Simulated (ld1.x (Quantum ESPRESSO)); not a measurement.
**Pseudopotential generation for Ga: PAW, revPBE**

Task: generate the file, and judge it by its errors in other configurations, its logarithmic derivatives, its ghosts and its cutoff.

The numbers are computed with ld1.x (Quantum ESPRESSO) 7.5 (revPBE, scalar-relativistic, spin-unpolarised reference atom).

### Step 1. Starting point

Typed settings, in words:

* element: gallium (Ga, Z = 31)
* type: PAW
* frozen core: [Ar]
* valence charge: 13
* reference configuration: 3d10 4s1 4p2
* partial waves: 4s (bound): rcut 1.60, rcutus 1.95 bohr; 4s channel at 3.9 Ry: rcut 1.60, rcutus 1.95 bohr; 4p (bound): rcut 1.40, rcutus 1.65 bohr; 4p channel at 1.65 Ry: rcut 1.40, rcutus 1.65 bohr; 3d (bound): rcut 0.95, rcutus 1.15 bohr; 3d channel at 1.8 Ry: rcut 0.95, rcutus 1.15 bohr
* local potential: all-electron potential smoothed inside 1.40 bohr (lloc = -1)
* core correction: a·sin(br)/r model core inside 0.65 bohr
* augmentation charge: PSQ, inside the norm-conserving radii

The outer shells as boxes (Hund's rule for the drawing; the calculation is spin-unpolarised):

```
[Ar] core
3d [↑↓][↑↓][↑↓][↑↓][↑↓]
4s [↑ ]
4p [↑ ][↑ ][  ]
```

An earlier all-electron run gives the scale for the radii.

All-electron outer shells of the reference configuration (revPBE, scalar-relativistic, ld1.x):

| shell | level (eV) | outermost node (bohr) | outermost maximum (bohr) |
| --- | --- | --- | --- |
| 3s | -150.13 | 0.27 | 0.56 |
| 3p | -100.80 | 0.24 | 0.56 |
| 3d | -20.99 | – | 0.54 |
| 4s | -9.97 | 0.80 | 1.87 |
| 4p | -3.30 | 0.87 | 2.47 |

### Step 2. Generation

Ga.in

```
 &input
   title='Ga', zed=31., rel=1, dft='REVPBE', iswitch=3,
   config='[Ar] 3d10 4s1 4p2',
   nld=3, rlderiv=2.15, eminld=-4.0, emaxld=5.0, deld=0.02
 /
 &inputp
   pseudotype=3, lpaw=.true., tm=.true., lloc=-1, rcloc=1.40,
   nlcc=.true., rcore=0.65,
   which_augfun='PSQ', rmatch_augfun_nc=.true.,
   file_pseudopw='Ga.UPF', file_wfcaegen='ae.wfc', file_wfcncgen='nc.wfc', file_beta='beta', file_chi='chi', file_wfcusgen='us.wfc'
 /
6
4S  1  0   1.00   0.00  1.60  1.95  0.0
4S  1  0   0.00   3.90  1.60  1.95  0.0
4P  2  1   2.00   0.00  1.40  1.65  0.0
4P  2  1   0.00   1.65  1.40  1.65  0.0
3D  3  2  10.00   0.00  0.95  1.15  0.0
3D  3  2   0.00   1.80  0.95  1.15  0.0
 &test
   configts(1)='3d10 4s1 4p2'
 /
```

Run with:

```sh
ld1.x < Ga.in > Ga.out
```

Output in Ga.out (without the banner and most projector matrices):

```text
     Program LD1 v.7.5
     --------------------------- All-electron run ----------------------------

     Ga
     scalar relativistic calculation

     atomic number is 31.00
     dft =REVPBE   lsd =0 sic =0 latt =0  beta=0.20 tr2=1.0E-14
     Exchange-correlation= REVPBE
                           (   1   4   4   4   0   0   0)
     mesh =1205 r(mesh) = 101.09016 a.u. xmin = -7.00 dx = 0.01250
     1 Ry =  13.60569312 eV, c = 137.03599908

     n l     nl                  e(Ry)          e(Ha)          e(eV)
     1 0     1S 1( 2.00)      -752.0858      -376.0429    -10232.6480
     2 0     2S 1( 2.00)       -92.9242       -46.4621     -1264.2976
     2 1     2P 1( 6.00)       -80.8921       -40.4460     -1100.5928
     3 0     3S 1( 2.00)       -11.0343        -5.5171      -150.1289
     3 1     3P 1( 6.00)        -7.4088        -3.7044      -100.8012
     3 2     3D 1(10.00)        -1.5428        -0.7714       -20.9908
     4 0     4S 1( 1.00)        -0.7325        -0.3662        -9.9655
     4 1     4P 1( 2.00)        -0.2429        -0.1214        -3.3046

     final scf error:  2.4E-15 reached in  30 iterations

     Etot =   -3887.714785 Ry,   -1943.857392 Ha,  -52895.054309 eV

     Ekin =    3953.817317 Ry,    1976.908659 Ha,   53794.425081 eV
     Encl =   -9364.562759 Ry,   -4682.281380 Ha, -127411.367133 eV
     Eh   =    1674.174411 Ry,     837.087205 Ha,   22778.303266 eV
     Exc  =    -151.143753 Ry,     -75.571877 Ha,   -2056.415522 eV

     normalization and overlap integrals

     s(1S/1S) =  1.000000  <r> =   0.0486  <r2> =    0.0032  r(max) =   0.0319
     s(2S/2S) =  1.000000  <r> =   0.2178  <r2> =    0.0560  r(max) =   0.1833
     s(2P/2P) =  1.000000  <r> =   0.1907  <r2> =    0.0446  r(max) =   0.1464
     s(3S/3S) =  1.000000  <r> =   0.6517  <r2> =    0.4905  r(max) =   0.5647
     s(3P/3P) =  1.000000  <r> =   0.6790  <r2> =    0.5438  r(max) =   0.5647
     s(3D/3D) =  1.000000  <r> =   0.8059  <r2> =    0.8493  r(max) =   0.5371
     s(4S/4S) =  1.000000  <r> =   2.2999  <r2> =    6.1373  r(max) =   1.8748
     s(4P/4P) =  1.000000  <r> =   3.2226  <r2> =   12.4452  r(max) =   2.4683

     ------------------------ End of All-electron run ------------------------

     --------------------- Generating PAW atomic setup --------------------

      Generating local potential from pseudized AE potential:
      Matching radius rcloc =   1.4000

      Local pseudo, rcloc= 1.406 Estimated cut-off energy=    12.45 Ry

      Computing core charge for nlcc:

       r > 0.66 : true rho core
       r < 0.66 : rho core = a sin(br)/r    a=  27.19  b=   3.54

      Integrated core pseudo-charge :   8.82
      Wfc-us  4S rcutus= 1.946  Estimated cut-off energy=    11.86 Ry
      Wfc-us  4S rcutus= 1.946  Estimated cut-off energy=    23.39 Ry
      Wfc-us  4P rcutus= 1.634  Estimated cut-off energy=    26.11 Ry
      Wfc-us  4P rcutus= 1.634  Estimated cut-off energy=    28.40 Ry
      Wfc-us  3D rcutus= 1.151  Estimated cut-off energy=    87.98 Ry
      Wfc-us  3D rcutus= 1.151  Estimated cut-off energy=   150.10 Ry

     Required augmentation: PSQ   radius:    1.950000

     Q pseudized with Bessel functions
     Expected ecutrho=     469.3207 due to l1=  2   l2=  2

     Estimated PAW energy = -277.548101 Ryd

     The PAW screened D coefficients
     1.51658     1.75758     0.00000     0.00000     0.00000     0.00000
     1.75758     2.23477     0.00000     0.00000     0.00000     0.00000
     0.00000     0.00000     0.16470     0.33702     0.00000     0.00000
     0.00000     0.00000     0.33702     0.67630     0.00000     0.00000
     0.00000     0.00000     0.00000     0.00000    -4.25042    -3.12741
     0.00000     0.00000     0.00000     0.00000    -3.12741    -4.07984

     The PAW descreened D coefficients (US)
     0.68514     0.57420     0.00000     0.00000     0.00000     0.00000
     0.57420     0.62201     0.00000     0.00000     0.00000     0.00000
     0.00000     0.00000     0.37784     0.64737     0.00000     0.00000
     0.00000     0.00000     0.64737     1.10095     0.00000     0.00000
     0.00000     0.00000     0.00000     0.00000     1.37282     0.00003
     0.00000     0.00000     0.00000     0.00000     0.00003    -2.94354

     ------------------- End of pseudopotential generation -------------------

     [... the all-electron block is printed once more ...]


     Computing logarithmic derivative in   2.13781
     Computing logarithmic derivative in   2.13781
     Computing the partial wave expansion
     R is outside the sphere for l=    0 j= 0.00
     R is outside the sphere for l=    0 j= 0.00
     R is outside the sphere for l=    1 j= 0.00
     R is outside the sphere for l=    1 j= 0.00
     R is outside the sphere for l=    2 j= 0.00
     R is outside the sphere for l=    2 j= 0.00

     ---------------------- Testing the pseudopotential ----------------------

     Ga
     scalar relativistic calculation

     atomic number is 31.00   valence charge is 13.00
     dft = SLA  PW   REVX PBC   lsd =0 sic =0 latt =0  beta=0.20 tr2=1.0E-14
     mesh =1205 r(mesh) = 101.09016 xmin = -7.00 dx = 0.01250

     n l     nl             e AE (Ry)        e PS (Ry)    De AE-PS (Ry)
     3 2     3D   1(10.00)       -1.54280       -1.54281        0.00002
     1 0     4S   1( 1.00)       -0.73245       -0.73246        0.00001
     2 1     4P   1( 2.00)       -0.24288       -0.24288       -0.00000

     eps = 4.5E-15  iter =  4

     Etot =   -3887.714785 Ry,   -1943.857392 Ha,  -52895.054309 eV
     Etotps =  -277.548136 Ry,    -138.774068 Ha,   -3776.234767 eV

     Ekin =     268.128589 Ry,     134.064294 Ha,    3648.075296 eV
     Encl =    -538.410032 Ry,    -269.205016 Ha,   -7325.441664 eV
     Ehrt =     143.877035 Ry,      71.938517 Ha,    1957.546784 eV
     Ecxc =    -151.143728 Ry,     -75.571864 Ha,   -2056.415183 eV
     (Ecc =     -19.489078 Ry,      -9.744539 Ha,    -265.162418 eV)

     ---------------------- End of pseudopotential test ----------------------
```

Run time: 3.5 s. Hardware: 1 thread, shared host. This counts the later configuration tests of the new file too.

Partial waves on a coarse radial grid (AE all-electron, PS pseudo):

| r (bohr) | 3d AE | 3d PS |
| --- | --- | --- |
| 0.098 | 0.1377 | 0.0070 |
| 0.195 | 0.4900 | 0.0513 |
| 0.292 | 0.8101 | 0.1546 |
| 0.390 | 1.0094 | 0.3155 |
| 0.488 | 1.0915 | 0.5057 |
| 0.585 | 1.0912 | 0.6826 |
| 0.682 | 1.0431 | 0.8105 |
| 0.780 | 0.9696 | 0.8686 |
| 0.878 | 0.8862 | 0.8571 |
| 0.975 | 0.8020 | 0.7985 |
| 1.072 | 0.7208 | 0.7209 |
| 1.170 | 0.6440 | 0.6440 |
| 1.268 | 0.5735 | 0.5735 |
| 1.365 | 0.5102 | 0.5102 |
| 1.463 | 0.4527 | 0.4527 |
| 1.560 | 0.4019 | 0.4019 |
| 1.658 | 0.3561 | 0.3561 |
| 1.755 | 0.3158 | 0.3158 |
| 1.852 | 0.2800 | 0.2800 |
| 1.950 | 0.2480 | 0.2480 |
| 2.047 | 0.2199 | 0.2199 |
| 2.145 | 0.1948 | 0.1948 |
| 2.242 | 0.1728 | 0.1728 |
| 2.340 | 0.1530 | 0.1530 |
| 2.438 | 0.1355 | 0.1355 |
| 2.535 | 0.1202 | 0.1202 |

(Continued in part 2 of 2.)
